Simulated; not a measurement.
**Zr3AlN: a trial structure relaxed**

Where does Zr3AlN go from the start given, KNbO3 type (P4mm, No. 99)?

Program: an electronic-structure code. Level of theory: DFT PBE, scalar-relativistic, plane waves, PAW. These are calculated values, not measurements.

## (1) The starting structure

Symmetry: P4mm, No. 99, tetragonal system. The conventional cell has a = 4.313 Å, b = 4.313 Å, c = 4.385 Å, α = 90.00°, β = 90.00°, γ = 90.00°. Zr (site symmetry 4mm) is surrounded by 1 N at 2.00 Å. Zr (site symmetry 2mm) is surrounded by 2 N at 2.16 Å. Al (site symmetry 4mm) has 12 Zr at 3.01 to 3.14 Å in its first shell of neighbours. N (site symmetry 4mm) has 5 Zr at 2.00 to 2.16 Å in its first shell of neighbours.

As a file:

```
Zr Al N
1.0
     4.31306    0.00000    0.00000
     0.00000    4.31306    0.00000
     0.00000    0.00000    4.38537
Zr Al N
3 1 1
Cartesian
  2.1565 2.1565 0.1930
  2.1565 0.0000 2.3681
  0.0000 2.1565 2.3681
  0.0000 0.0000 0.0789
  2.1565 2.1565 2.1927
```

## (2) Probe: one point at the start

The input, input.yaml:

```yaml
crystal:
  lattice:
    - [4.3130553573, 0.0, 0.0]
    - [0.0, 4.3130553573, 0.0]
    - [0.0, 0.0, 4.3853713505]
  atoms:
    - { symbol: Zr, position: [0.5, 0.5, 0.044] }
    - { symbol: Zr, position: [0.5, 0.0, 0.54] }
    - { symbol: Zr, position: [0.0, 0.5, 0.54] }
    - { symbol: Al, position: [0.0, 0.0, 0.018] }
    - { symbol: "N", position: [0.5, 0.5, 0.5] }
basis:
  ecutwfc: 420
kpoints:
  mp_grid: { grid: [4, 4, 4] }
hamiltonian:
  xc: pbe
scf:
  occupations: { method: gaussian, width: 0.1 }
  lower_state_search: "off"
output:
  forces: true
  stress: true
  eigenvalues: true
```

Run with:

```bash
> dft run input.yaml --threads 1 --pin off --max-ram 2560MiB --backend cpu --events-out ev --progress --plain --runs-dir out
```

Standard output, shortened:

```text
Warning: RAYON_NUM_THREADS=1 ignored (pool sized by the plan → 1); use --threads N
[...]
Pseudopotentials: kind: paw
Pseudopotential: Zr, paw, valence charge 12, recommended cutoff 420 eV (normal), Zr.paw
Pseudopotential: Al, paw, valence charge 3, recommended cutoff 420 eV (normal), Al.paw
Pseudopotential: N, paw, valence charge 5, recommended cutoff 420 eV (normal), N.paw
Functional definition: PBE
[...]
Crystal: 5 atoms, lattice volume = 81.579 Å³
Basis set: ecut = 420 eV, 1591 PW (Γ), exchange–correlation on 60×60×60 points (8 copies of the dense FFT grid, shifted against one another)
Bands: 27, of which v1, the nominal top of the filled ones, is band 22 counted from 1 (21 counted from 0)
Symmetry: 8 space group operations
[...]
SCF converged after 7 iterations
Free energy (F): -13476.802144 eV
[...]
E sigma→0 (E₀):  -13476.794555 eV
Entropy (-TS):   -0.015179 eV (-3.036 meV/atom)
Fermi energy:    14.986760 eV
[...]
--- Forces (eV/Å), atoms counted from 1 ---
  atom   1  Zr     0.00000000     0.00000000    -3.57839413
  atom   2  Zr     0.00000000     0.00000000     0.42898321
  atom   3  Zr     0.00000000     0.00000000     0.42898321
  atom   4  Al    -0.00000000     0.00000000     0.11141421
  atom   5  N      0.00000000     0.00000000     2.60899206
[...]
--- Stress (GPa, compression-positive) ---
       16.210298       0.000000       0.000000
        0.000000      16.210298       0.000000
        0.000000       0.000000      16.851838
  P = ⅓ Tr σ = 16.4241 GPa (164.241 kbar)
--- Band table (eV; the first three rows and the last of 18) ---
[... band rows left out ...]
[...]
```

It took 3.2 s on 1 thread of Arm Neoverse V2, shared host; peak memory 0.3 GiB.

From the probe: pressure 16.4 GPa, largest force 3.58 eV/Å, gap on this mesh none (metal). Stress or forces are large, so a loose relaxation on a coarse mesh comes first.

[end of part 1 of 3]
